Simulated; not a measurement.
# YLu2F: one candidate of a structure search, part 2 of 2

The task: take a trial cell of YLu2F to zero force and stress.

DFT PBE, scalar-relativistic, plane waves, PAW. The steps go on from the part before.

## 4. Final relaxation

The end of the coarse run is made exact in the group found at a tolerance of 0.06 Å and reduced to its primitive cell.

The input, input.yaml:

```yaml
crystal:
  lattice:
    - [4.9135865015, 0.0, 0.0]
    - [-2.4567932507, 4.255290734, 0.0]
    - [0.0, 0.0, 5.9004509884]
  atoms:
    - { symbol: "Y", position: [0.6666666667, 0.3333333333, 0.5] }
    - { symbol: Lu, position: [0.6666666667, 0.3333333333, 0.0] }
    - { symbol: Lu, position: [0.0, 0.0, 0.0] }
    - { symbol: F, position: [0.0, 0.0, 0.5] }
basis:
  ecutwfc: 420
kpoints:
  mp_grid: { grid: [12, 12, 8] }
hamiltonian:
  xc: pbe
scf:
  occupations: { method: gaussian, width: 0.1 }
output:
  forces: true
  stress: true
  eigenvalues: true
relax:
  adjacent_minimum: "off"
  f_tol: 0.01
  max_steps: 80
  cell: { stress_tol: 0.05 }
```

Launch:

```
> dft run input.yaml --threads 1 --pin off --max-ram 2560MiB --backend cpu --events-out ev --progress --plain --runs-dir out
```

Standard output, shortened:

```text
Warning: RAYON_NUM_THREADS=1 ignored (pool sized by the plan → 1); use --threads N
[...]
Pseudopotentials: kind: paw
Pseudopotential: Y, paw, valence charge 11, recommended cutoff 420 eV (normal), Y.paw
Pseudopotential: Lu, paw, valence charge 25, recommended cutoff 420 eV (normal), Lu.paw
Pseudopotential: F, paw, valence charge 7, recommended cutoff 420 eV (normal), F.paw
Functional definition: PBE
[...]
Crystal: 4 atoms, lattice volume = 123.371 Å³
[...]
  cell:  # Å, volume = 123.5470 Å³
    - [4.94567123012612, -2.9055979058528162e-11, 0.0]
    - [-2.4728356150378965, 4.283076924069582, 0.0]
    - [0.0, 0.0, 5.832448498682978]
  atoms:
    - { symbol: Y, position: [0.6666666666666667, 0.3333333333333333, 0.5000000000000001] }
    - { symbol: Lu, position: [0.6666666666666667, 0.3333333333333333, 0.0] }
    - { symbol: Lu, position: [-2.7755575615628914e-17, -4.412816452047714e-34, 0.0] }
    - { symbol: F, position: [-2.7755575615628914e-17, -7.430126846430121e-34, 0.5000000000000001] }
```

Run time: 5.4 min. Hardware: 1 thread of Arm Neoverse V1, shared host; peak memory 0.64 GiB.

Step by step:

| step | energy from step 1 (eV/cell) | largest force component (eV/Å) | pressure (GPa) | volume (Å³) |
| --- | --- | --- | --- | --- |
| 1 | 0.0000 | 0.0000 | -0.01 | 123.37 |
| 2 | -0.0033 | 0.0000 | 0.03 | 123.27 |
| 3 | -0.0035 | 0.0000 | -0.02 | 123.55 |
| 4 | -0.0038 | 0.0000 | -0.01 | 123.55 |

Step 1 is the start. Step 4 repeats the geometry before it on a plane-wave basis chosen anew for that cell, so its energy need not be comparable with the rows above.

|  | before | after | change |
| --- | --- | --- | --- |
| a (Å) | 4.914 | 4.946 | +0.7 % |
| b (Å) | 4.914 | 4.946 | +0.7 % |
| c (Å) | 5.900 | 5.832 | -1.2 % |
| volume (Å³/atom) | 30.84 | 30.89 | +0.1 % |
| shortest distance (Å) | 2.837 | 2.855 | +0.7 % |
| space group (0.01 Å) | P-6m2 | P-6m2 | same |

The run keeps the 12 symmetry operations of the start, so it could not have lowered the symmetry.

## 5. Summary of results

The summary covers parts 1 to 2. Changes of volume or cell count from the first structure of part 1.

```
                                                              quantity                                                                       value
                                symmetry at the end (tolerance 0.05 Å)                                                 space group P-6m2 (No. 187)
                                                     conventional cell  a = 4.946 Å, b = 4.946 Å, c = 5.832 Å, α = 90.00°, β = 90.00°, γ = 120.00°
                                                                volume                                                               30.89 Å³/atom
energy over the elements (uncorrected; H, N, O, F and Cl as molecules)                                                               +0.16 eV/atom
                                                       gap on the mesh                                                                none (metal)
```

What this shows: The space group P-6m2 (No. 187) is kept, and the volume per atom grows by 34.7 % from the first guess. With a positive formation energy it can't be a ground state. No finished test with a distortion of lower symmetry is shown, so the end may be a saddle point. Spin-orbit coupling is left out for Lu.
